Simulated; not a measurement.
## Nudged elastic band run: Nb₄In₄H₂Se₈S

The input (input.yaml):

```yaml
crystal:
  lattice:
    - [6.919635, 0.0, 0.0]
    - [-3.459818, 5.99258, 0.0]
    - [0.0, 0.0, 19.320105]
  atoms:
    - { symbol: Nb, position: [0.01152043, 0.01519287, 0.27744511] }
    - { symbol: In, position: [0.3333333, 0.1666667, 0.0517596] }
    - { symbol: Se, position: [0.33373166, 0.17402848, 0.36581845] }
    - { symbol: Se, position: [0.33364074, 0.17402129, 0.19027594] }
    - { symbol: Nb, position: [0.00092279, 0.50544825, 0.2784566] }
    - { symbol: In, position: [0.3333333, 0.6666667, 0.0517596] }
    - { symbol: Se, position: [0.33601098, 0.67568623, 0.36140203] }
    - { symbol: Se, position: [0.33394353, 0.67409408, 0.19358211] }
    - { symbol: Nb, position: [0.49582956, 0.01331307, 0.27735328] }
    - { symbol: In, position: [0.8333333, 0.1666667, 0.0517596] }
    - { symbol: Se, position: [0.83225223, 0.17211994, 0.36212119] }
    - { symbol: Se, position: [0.83366063, 0.1736771, 0.19333514] }
    - { symbol: Nb, position: [0.49302944, 0.49600932, 0.27757473] }
    - { symbol: In, position: [0.8333333, 0.6666667, 0.0517596] }
    - { symbol: Se, position: [0.83267134, 0.67572237, 0.36134607] }
    - { symbol: Se, position: [0.83375776, 0.67406233, 0.194077] }
    - { symbol: S, position: [0.49603265, 0.54365239, 0.53416285] }
    - { symbol: H, position: [0.39245591, 0.34948959, 0.49783936] }
    - { symbol: H, position: [0.67291739, 0.62580876, 0.48996703] }
basis:
  ecutwfc: 420.0
kpoints:
  mp_grid: { grid: [2, 2, 1] }
hamiltonian:
  xc: pbesol
scf:
  occupations: { method: fermi_dirac, width: 0.02 }
  lower_state_search: "off"
  max_iter: 96
neb:
  images: 2
  f_tol: 0.05
  max_iterations: 50
  order_check: false
  climbing: false
  constraints: [{ sites: [1, 5, 9, 13] }]
  final_atoms:
    - { symbol: Nb, position: [-0.00417042, 0.01331307, 0.27735328] }
    - { symbol: In, position: [0.3333333, 0.1666667, 0.0517596] }
    - { symbol: Se, position: [0.33225225, 0.17211994, 0.36212119] }
    - { symbol: Se, position: [0.33366065, 0.1736771, 0.19333514] }
    - { symbol: Nb, position: [-0.00697054, 0.49600932, 0.27757473] }
    - { symbol: In, position: [0.3333333, 0.6666667, 0.0517596] }
    - { symbol: Se, position: [0.33267136, 0.67572237, 0.36134607] }
    - { symbol: Se, position: [0.33375778, 0.67406233, 0.194077] }
    - { symbol: Nb, position: [0.51152045, 0.01519287, 0.27744511] }
    - { symbol: In, position: [0.8333333, 0.1666667, 0.0517596] }
    - { symbol: Se, position: [0.83373168, 0.17402848, 0.36581845] }
    - { symbol: Se, position: [0.83364076, 0.17402129, 0.19027594] }
    - { symbol: Nb, position: [0.50092281, 0.50544825, 0.2784566] }
    - { symbol: In, position: [0.8333333, 0.6666667, 0.0517596] }
    - { symbol: Se, position: [0.836011, 0.67568623, 0.36140203] }
    - { symbol: Se, position: [0.83394355, 0.67409408, 0.19358211] }
    - { symbol: S, position: [0.99603267, 0.54365239, 0.53416285] }
    - { symbol: H, position: [0.89245593, 0.34948959, 0.49783936] }
    - { symbol: H, position: [1.17291741, 0.62580876, 0.48996703] }
```

Run as:

```bash
$ dft run input.yaml --threads 4 --pin off --max-ram 10240MiB --backend cpu --events-out ev --progress --plain --runs-dir out
```

Output, in part (warnings, iteration lines):

```
NEB end point (image 0): max|allowed force component| = 6.012e-3 eV/Å (the criterion of neb.relax_end_points is 1.000e-2)
NEB end point (image 3): max|allowed force component| = 6.008e-3 eV/Å (the criterion of neb.relax_end_points is 1.000e-2)
NEB iter   1: max|band force component| = 2.765e-1 eV/Å  barrier→ = 0.0758 eV  barrier← = 0.0758 eV  Δτ_max = 0.1984 Å  (46 SCF iters)
NEB iter   2: max|band force component| = 4.955e-1 eV/Å  barrier→ = 0.0633 eV  barrier← = 0.0633 eV  Δτ_max = 0.0996 Å  (19 SCF iters)
NEB iter   3: max|band force component| = 1.375e-1 eV/Å  barrier→ = 0.0452 eV  barrier← = 0.0452 eV  Δτ_max = 0.0673 Å  (17 SCF iters)
NEB iter   4: max|band force component| = 7.613e-2 eV/Å  barrier→ = 0.0399 eV  barrier← = 0.0399 eV  Δτ_max = 0.2000 Å  (16 SCF iters)
NEB iter   5: max|band force component| = 7.729e-2 eV/Å  barrier→ = 0.0328 eV  barrier← = 0.0328 eV  Δτ_max = 0.1006 Å  (19 SCF iters)
NEB iter   6: max|band force component| = 4.838e-2 eV/Å  barrier→ = 0.0295 eV  barrier← = 0.0295 eV  Δτ_max = 0.0000 Å  (17 SCF iters)
```

The forces met the threshold. No image climbed, so the highest image needn't sit at the top of the path. Limits of this set-up: coarse k mesh, thin slab, slab without dipole correction, no dispersion correction for a molecule that may bind weakly.

Final band:

| image | path coordinate (Å) | energy (eV) |
| --- | --- | --- |
| 0 | 0.00 | 0.000 |
| 1 | 2.12 | 0.026 |
| 2 | 4.23 | 0.030 |
| 3 | 6.35 | 0.000 |

Run time: 99 s on 4 threads of Arm Neoverse V2, on a shared host, peak memory 3.2 GiB.
